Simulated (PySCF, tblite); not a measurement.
**C6H15BOSi: geometry, infrared bands and NMR shifts**

Wanted: the infrared bands and NMR shifts of C6H15BOSi (`C[C@@H]([SiH3])OB1CCCC1`), by calculation.

Programs: tblite 0.8.0 and PySCF 2.14.0, with density-fitted response routines of our own. Each step states its level of theory. These are calculated values for one molecule in the gas phase, unless marked as measured. Atoms count from 0, in the outputs and in this text.

## Step 1: The molecule as given

24 atoms, charge 0, multiplicity 1; geometry from: force field or distance geometry start.

Bonds of the start (Å): C0–C1 1.53, C1–Si2 1.87, C1–O3 1.38, O3–B4 1.45, B4–C5 1.58, C5–C6 1.54, C6–C7 1.51, C7–C8 1.53, C8–B4 1.59, C0–H9 1.10, C0–H10 1.10, C0–H11 1.12, C1–H12 1.08, Si2–H13 1.49, Si2–H14 1.48, Si2–H15 1.46, C5–H16 1.12, C5–H17 1.10, C6–H18 1.11, C6–H19 1.10, C7–H20 1.11, C7–H21 1.11, C8–H22 1.08, C8–H23 1.10.

## Step 2: Geometry optimisation with GFN2-xTB

Job settings and geometry (Å):

```
{"job": {"kind": "relax", "xc": "GFN2-xTB", "basis": "xTB"}, "charge": 0, "multiplicity": 1}
C     -2.675700    -1.060000    -0.501100
C     -1.651900     0.056000    -0.290600
Si    -2.576000     1.616500     0.164800
O     -0.841000    -0.383300     0.729300
B      0.554500    -0.583400     0.402100
C      1.747500     0.153700     1.132000
C      2.939400    -0.041400     0.181400
C      2.227300     0.163500    -1.138700
C      1.169300    -0.937400    -1.025800
H     -3.619600    -0.689600    -0.938900
H     -2.193800    -1.827200    -1.129900
H     -2.853700    -1.489900     0.522000
H     -1.129800     0.206700    -1.225600
H     -4.019800     1.435100    -0.171200
H     -2.430700     1.853700     1.615800
H     -2.035800     2.766900    -0.557300
H      1.982800    -0.361800     2.102900
H      1.593200     1.236100     1.260500
H      3.224500    -1.111200     0.240500
H      3.762400     0.664900     0.363100
H      1.741700     1.166400    -1.149900
H      2.899800     0.001600    -2.000800
H      0.459300    -0.925600    -1.835600
H      1.714300    -1.890600    -0.908200
```

Started as:

```
OMP_NUM_THREADS=1 python probes_run.py task.json out
```

The driver reads the jobs from task.json and runs them one after another.

The program printed:

```text
step      E/eV     max force
  0    -748.70511    3.901
  1    -749.11130    1.317
  2    -749.25443    1.328
  3    -749.36447    1.170
  4    -749.48017    0.703
  5    -749.53466    0.548
  6    -749.57614    0.451
  7    -749.59895    0.314
  8    -749.61793    0.291
  9    -749.63384    0.274
 10    -749.65422    0.401
 11    -749.68215    0.471
 12    -749.71579    0.471
 13    -749.74440    0.376
 14    -749.76203    0.271
 15    -749.77544    0.267
 16    -749.79091    0.278
 17    -749.80689    0.361
 18    -749.82207    0.364
 19    -749.83635    0.274
 20    -749.85032    0.257
 21    -749.86322    0.225
 22    -749.87379    0.259
 23    -749.88269    0.209
 24    -749.89194    0.230
 25    -749.90253    0.200
 26    -749.91268    0.189
 27    -749.92061    0.158
 28    -749.92676    0.164
 29    -749.93160    0.156
 30    -749.93532    0.122
 31    -749.93834    0.117
 32    -749.94095    0.203
 33    -749.94395    0.130
 34    -749.94764    0.125
 35    -749.95087    0.101
 36    -749.95317    0.101
 37    -749.95610    0.127
 38    -749.95948    0.140
 39    -749.96383    0.147
 40    -749.96862    0.155
 41    -749.97328    0.153
 42    -749.97745    0.140
 43    -749.98117    0.116
 44    -749.98456    0.125
 45    -749.98797    0.133
 46    -749.99137    0.123
 47    -749.99451    0.111
 48    -749.99731    0.103
 49    -749.99993    0.100
 50    -750.00259    0.110
 51    -750.00527    0.099
 52    -750.00785    0.097
 53    -750.01042    0.112
 54    -750.01326    0.113
 55    -750.01640    0.117
 56    -750.01939    0.134
 57    -750.02182    0.098
 58    -750.02413    0.094
 59    -750.02709    0.105
 60    -750.03062    0.118
 61    -750.03352    0.115
 62    -750.03583    0.088
 63    -750.03784    0.107
 64    -750.04038    0.100
 65    -750.04470    0.128
 66    -750.04874    0.150
 67    -750.05208    0.110
 68    -750.05457    0.123
 69    -750.05671    0.115
 70    -750.05930    0.110
 71    -750.06174    0.095
 72    -750.06442    0.097
 73    -750.06602    0.091
 74    -750.06851    0.094
 75    -750.07046    0.084
 76    -750.07178    0.077
 77    -750.07294    0.070
 78    -750.07454    0.100
 79    -750.07645    0.101
 80    -750.07825    0.081
 81    -750.07952    0.072
 82    -750.08039    0.058
 83    -750.08110    0.061
 84    -750.08174    0.049
 85    -750.08229    0.060
 86    -750.08278    0.048
 87    -750.08326    0.045
 88    -750.08375    0.036
 89    -750.08404    0.037
 90    -750.08423    0.023
 91    -750.08435    0.022
 92    -750.08446    0.025
 93    -750.08458    0.025
 94    -750.08469    0.021
 95    -750.08477    0.019
 96    -750.08485    0.021
 97    -750.08495    0.021
 98    -750.08508    0.031
 99    -750.08527    0.031
100    -750.08549    0.032
101    -750.08570    0.036
102    -750.08593    0.035
103    -750.08616    0.030
104    -750.08637    0.027
105    -750.08653    0.025
106    -750.08662    0.016
107    -750.08669    0.016
108    -750.08675    0.018
109    -750.08680    0.022
110    -750.08685    0.018
111    -750.08689    0.012
112    -750.08692    0.009
```

Relaxation path: (not every step is listed)

```csv
step,energy from step 0 (eV),largest force (eV/Å)
0,0.0000,3.9013
1,-0.4062,1.3166
2,-0.5493,1.3277
3,-0.6594,1.1697
4,-0.7751,0.7028
5,-0.8296,0.5480
6,-0.8710,0.4505
7,-0.8938,0.3142
8,-0.9128,0.2913
17,-1.1018,0.3606
26,-1.2076,0.1894
35,-1.2458,0.1006
44,-1.2794,0.1249
53,-1.3053,0.1118
62,-1.3307,0.0876
71,-1.3566,0.0946
80,-1.3731,0.0807
89,-1.3789,0.0374
98,-1.3800,0.0311
107,-1.3816,0.0161
108,-1.3816,0.0177
109,-1.3817,0.0216
110,-1.3817,0.0175
111,-1.3818,0.0116
112,-1.3818,0.0091
```

Close pairs (by a distance rule), those that changed most:

```csv
bond,before (Å),after (Å),change (Å)
O3–B4,1.447,1.325,-0.123
C1–O3,1.375,1.429,+0.054
C1–Si2,1.870,1.912,+0.042
C0–H11,1.124,1.087,-0.037
C5–H16,1.124,1.089,-0.035
Si2–H13,1.493,1.466,-0.028
C7–H20,1.114,1.092,-0.022
C0–H9,1.104,1.087,-0.017
```

The next job starts from the end point, and lists it.

## Step 3: Infrared spectrum with GFN2-xTB

Job settings and geometry (Å):

```
{"job": {"kind": "ir", "xc": "GFN2-xTB", "basis": "xTB"}, "charge": 0, "multiplicity": 1}
C     -2.562256    -1.295563    -0.056845
C     -1.875168     0.034607    -0.337339
Si    -2.914061     1.571184     0.126149
O     -0.727420     0.161253     0.505172
B      0.529256     0.029385     0.107457
C      1.777688     0.222239     1.084050
C      2.961124    -0.322748     0.270728
C      2.622244    -0.031819    -1.193393
C      1.121436    -0.324839    -1.340131
H     -3.459495    -1.383495    -0.664328
H     -1.896489    -2.126398    -0.289081
H     -2.838828    -1.361377     0.992730
H     -1.557042     0.046564    -1.387133
H     -4.102106     1.625220    -0.730844
H     -3.296858     1.443940     1.530366
H     -2.075764     2.751589    -0.076566
H      1.697281    -0.264373     2.054839
H      1.929587     1.285606     1.282500
H      3.032315    -1.402594     0.415844
H      3.914311     0.120801     0.561720
H      2.803765     1.025230    -1.399074
H      3.235346    -0.620000    -1.878094
H      0.693065     0.222467    -2.181484
H      0.976334    -1.387113    -1.556222
```

The program printed:

```text
mode    cm-1     km/mol
  1      -1.9      0.15
  2      62.7      0.08
  3      95.7      0.02
  4     108.3      0.29
  5     129.9      1.14
  6     176.6      3.11
  7     208.3      0.19
  8     227.6      0.05
  9     276.3      2.79
 10     336.4      0.49
 11     366.4      1.58
 12     423.9     11.65
 13     504.2     14.23
 14     552.6     46.98
 15     557.0      8.01
 16     562.1     56.00
 17     669.5      2.83
 18     712.0      8.10
 19     757.2     20.76
 20     760.7    153.95
 21     775.7    150.53
 22     784.2    425.58
 23     826.5     49.30
 24     890.3     24.34
 25     914.9     14.28
 26     937.1      0.96
 27     955.3      0.12
 28    1006.0     16.01
 29    1013.4     17.00
 30    1060.0     15.10
 31    1069.9     24.39
 32    1085.6     69.94
 33    1100.9      2.09
 34    1116.7     16.78
 35    1136.8      1.02
 36    1207.6      0.49
 37    1211.2      0.34
 38    1257.3      6.70
 39    1264.4      6.07
 40    1268.0     10.81
 41    1305.8      3.00
 42    1318.6      3.92
 43    1328.1     17.19
 44    1378.5    497.66
 45    1401.3      5.88
 46    1472.6      2.56
 47    1475.3      5.08
 48    1483.7      2.03
 49    1495.2      0.38
 50    1502.9      2.99
 51    1505.4      0.06
 52    2248.6    321.55
 53    2281.9    285.83
 54    2289.4    248.71
 55    2885.4     47.96
 56    2946.8     16.74
 57    2959.5     12.20
 58    2965.4      4.29
 59    2976.4     26.91
 60    2979.1    151.40
 61    2983.9    102.27
 62    2988.1     79.52
 63    3007.3     38.42
 64    3009.8     52.76
 65    3036.8     35.75
 66    3038.0     20.79
```

Which atoms move in the most intense modes:

```csv
cm⁻¹,km/mol,atoms
761,153.9,"H13 53 %, H15 17 %, H14 14 %"
776,150.5,"H14 46 %, H15 45 %"
784,425.6,"H13 32 %, H15 28 %, H14 24 %, Si2 14 %"
1378,497.7,"B4 60 %, O3 27 %"
2249,321.6,H13 97 %
2282,285.8,H15 97 %
2289,248.7,H14 97 %
2979,151.4,"H18 21 %, H17 17 %, H20 13 %, H19 13 %"
```

## Step 4: Shielding tensors: PBE0/pcSseg-1

Same as in step 3 but for these lines:

```diff
@@ -1,2 +1,2 @@
-{"job": {"kind": "ir", "xc": "GFN2-xTB", "basis": "xTB"}, "charge": 0, "multiplicity": 1}
+{"job": {"kind": "nmr", "xc": "PBE0", "basis": "pcSseg-1"}, "charge": 0, "multiplicity": 1}
 C     -2.562256    -1.295563    -0.056845
```

Level: GIAO PBE0/pcSseg-1 NMR shielding, non-relativistic, gas phase.

The program printed:

```text
coarse grid: 19616 points
cycle   1  E = -626.5307093906  dE =  8.929e-01  |g| = 6.804e-01  |ddm| = 4.194e+00
cycle   2  E = -626.4487351923  dE =  8.197e-02  |g| = 9.518e-01  |ddm| = 1.364e+00
cycle   3  E = -626.6310088025  dE = -1.823e-01  |g| = 1.284e-01  |ddm| = 8.670e-01
cycle   4  E = -626.6338368591  dE = -2.828e-03  |g| = 4.480e-02  |ddm| = 1.136e-01
cycle   5  E = -626.6342749446  dE = -4.381e-04  |g| = 7.531e-03  |ddm| = 4.019e-02
cycle   6  E = -626.6342859624  dE = -1.102e-05  |g| = 2.602e-03  |ddm| = 8.891e-03
cycle   7  E = -626.6342876454  dE = -1.683e-06  |g| = 3.511e-04  |ddm| = 2.383e-03
final grid: 182176 points
cycle   8  E = -626.6971366777  dE = -4.899e-05  |g| = 1.289e-02  |ddm| = 3.341e-02
cycle   9  E = -626.6970971382  dE =  3.954e-05  |g| = 1.936e-02  |ddm| = 2.162e-02
cycle  10  E = -626.6971717428  dE = -7.460e-05  |g| = 1.902e-03  |ddm| = 1.314e-02
cycle  11  E = -626.6971725088  dE = -7.660e-07  |g| = 2.440e-04  |ddm| = 1.771e-03
cycle  12  E = -626.6971725206  dE = -1.173e-08  |g| = 5.676e-05  |ddm| = 2.489e-04
cycle  13  E = -626.6971725212  dE = -6.301e-10  |g| = 2.441e-05  |ddm| = 6.874e-05
converged SCF energy = -626.6971725212

GIAO shielding tensors (ppm)
atom      isotropic    diamagn.    paramagn.     s11        s22        s33       span
  0 C      163.331     247.479     -84.148    145.823    159.471    184.700     38.878
  1 C      116.856     246.855    -129.999     84.559     94.122    171.886     87.327
  2 Si     412.891     879.935    -467.044    371.798    403.427    463.447     91.649
  3 O      131.342     398.418    -267.076    -41.916    116.511    319.433    361.349
  4 B       42.316     191.444    -149.128     10.157     41.725     75.066     64.909
  5 C      164.738     254.561     -89.823    152.343    167.706    174.164     21.820
  6 C      157.203     248.998     -91.795    138.247    162.462    170.901     32.654
  7 C      156.546     248.252     -91.706    136.073    162.789    170.775     34.702
  8 C      169.951     255.958     -86.007    159.153    170.729    179.970     20.817
  9 H       30.518      28.352       2.166     26.352     27.992     37.209     10.857
 10 H       30.106      31.192      -1.086     25.507     29.375     35.436      9.929
 11 H       30.085      30.182      -0.098     26.671     28.510     35.073      8.402
 12 H       27.359      33.286      -5.927     24.361     28.426     29.290      4.929
 13 H       27.818      28.528      -0.710     24.482     25.587     33.383      8.901
 14 H       27.787      29.266      -1.480     24.913     26.293     32.154      7.241
 15 H       27.836      29.485      -1.649     24.216     26.821     32.470      8.255
 16 H       30.741      33.093      -2.352     26.054     29.507     36.661     10.607
 17 H       31.040      32.922      -1.881     26.340     29.665     37.116     10.775
 18 H       30.387      31.050      -0.663     25.891     28.638     36.633     10.742
 19 H       29.773      29.134       0.640     24.935     27.535     36.849     11.914
 20 H       30.327      31.063      -0.735     25.571     28.785     36.625     11.054
 21 H       29.668      29.348       0.319     24.685     27.711     36.607     11.921
 22 H       30.648      33.945      -3.296     25.264     30.493     36.188     10.924
 23 H       31.154      33.644      -2.490     25.726     30.461     37.274     11.547
```

Run time: 62 s. Hardware: 1 thread of Arm Neoverse V1, shared host; peak memory 1.1 GiB.

Shifts follow as δ = σ(reference) − σ, with reference shieldings (ppm) from runs at the same level and on the same kind of geometry: 1H TMS 31.72, 13C TMS 186.9, 29Si TMS 349.2, 17O H2O 336.1, 11B BF3·OEt2 100.1. The references are single molecules in the gas phase, so shifts against H2O, NH3, PH3, H3PO4 or CFCl3 are not on the usual liquid scales and can be off by tens of ppm. Atoms listed in one row are averaged.

```csv
atoms,environment,σ (ppm),δ (ppm),δ scaled to CDCl3
C1,sp3 CH bonded to O and Si,116.9,70.1,66.5
"C6, C7",sp3 CH2 in a ring,156.9,30.1,27.4
C0,methyl carbon,163.3,23.6,21.1
"C5, C8",sp3 CH2 bonded to B,167.3,19.6,17.2
H12,hydrogen on an sp3 CH bonded to O and Si,27.36,4.36,4.21
"H13, H14, H15",hydrogen on a silicon bonded to C,27.81,3.90,–
"H19, H21",hydrogen on an sp3 CH2 in a ring,29.72,2.00,1.99
"H9, H10, H11",hydrogen on a methyl carbon,30.24,1.48,1.50
"H18, H20",hydrogen on an sp3 CH2 in a ring,30.36,1.36,1.39
"H16, H22",hydrogen on an sp3 CH2 bonded to B,30.69,1.02,1.07
"H17, H23",hydrogen on an sp3 CH2 bonded to B,31.10,0.62,0.69
Si2,"silicon bonded to C, 3 H",412.9,-63.7,–
O3,"oxygen bonded to C, B",131.3,204.7,–
B4,"boron bonded to 2 C, O, in a 5-membered ring",42.3,57.8,–
```

The scaled column applies a straight-line fit of computed shieldings to shifts measured in CDCl3 (root-mean-square error 0.16 ppm for H, 1.9 ppm for C).

The run also stored atomic charges by several schemes (e):

```csv
atoms,Mulliken,IAO,Hirshfeld,ESP fit
C0,-0.24,-0.42,-0.12,-0.50
C1,-0.26,-0.16,-0.03,0.27
Si2,0.53,0.61,0.31,0.29
O3,-0.47,-0.35,-0.15,-0.57
B4,0.65,0.38,0.22,0.62
"C5, C8",-0.50,-0.43,-0.15,-0.27
"C6, C7",-0.22,-0.25,-0.07,-0.04
```

Mayer bond orders: C0–C1 1.06, C1–Si2 0.88, C1–O3 0.81, O3–B4 1.25, B4–C5 0.96, C5–C6 1.05, C6–C7 1.03, C7–C8 1.04, C8–B4 0.95.

Ring of atoms B4, C5, C6, C7, C8: NICS(0) -0.9, NICS(1) -2.9, NICS(1)zz -1.9 ppm (means of both faces).

## Step 5: What came out

| quantity | value |
| --- | --- |
| strongest single infrared mode (GFN2-xTB) | 1378 cm⁻¹, 498 km/mol |
| zero-point energy (GFN2-xTB) | 123.8 kcal/mol |
| 13C shifts against TMS (PBE0/pcSseg-1, means over atoms taken as alike) | 70.1, 30.1, 23.6, 19.6 ppm |
| 1H shifts against TMS (PBE0/pcSseg-1, means over atoms taken as alike) | 4.36, 3.90, 2.00, 1.48, 1.36, 1.02, 0.62 ppm |
| 29Si shifts against TMS (PBE0/pcSseg-1) | -63.7 ppm |
| 17O shifts against H2O (PBE0/pcSseg-1) | 204.7 ppm |
| 11B shifts against BF3·OEt2 (PBE0/pcSseg-1) | 57.8 ppm |

Over 112 steps the energy fell by 1.382 eV; of the close pairs, O3–B4 changed most, 1.447 to 1.325 Å. The lowest mode is slightly imaginary (2i cm⁻¹), a soft motion within the noise of the Hessian, so the minimum is not strictly shown. The strongest single mode, at 1378 cm⁻¹, moves mainly B4. Unscaled tight-binding wavenumbers are off by several per cent, some by more. Its intensities can rank the bands wrongly. The most deshielded carbon is C1 (sp3 CH bonded to O and Si), at 70.1 ppm: pulled downfield by the heteroatom. H12 (hydrogen on an sp3 CH bonded to O and Si) lies farthest downfield among hydrogen, at 4.36 ppm; its carbon carries O, an electronegative neighbour. At PBE0/pcSseg-1: The widest tensor belongs to O3: span 361 ppm, with a paramagnetic part of -267 ppm.
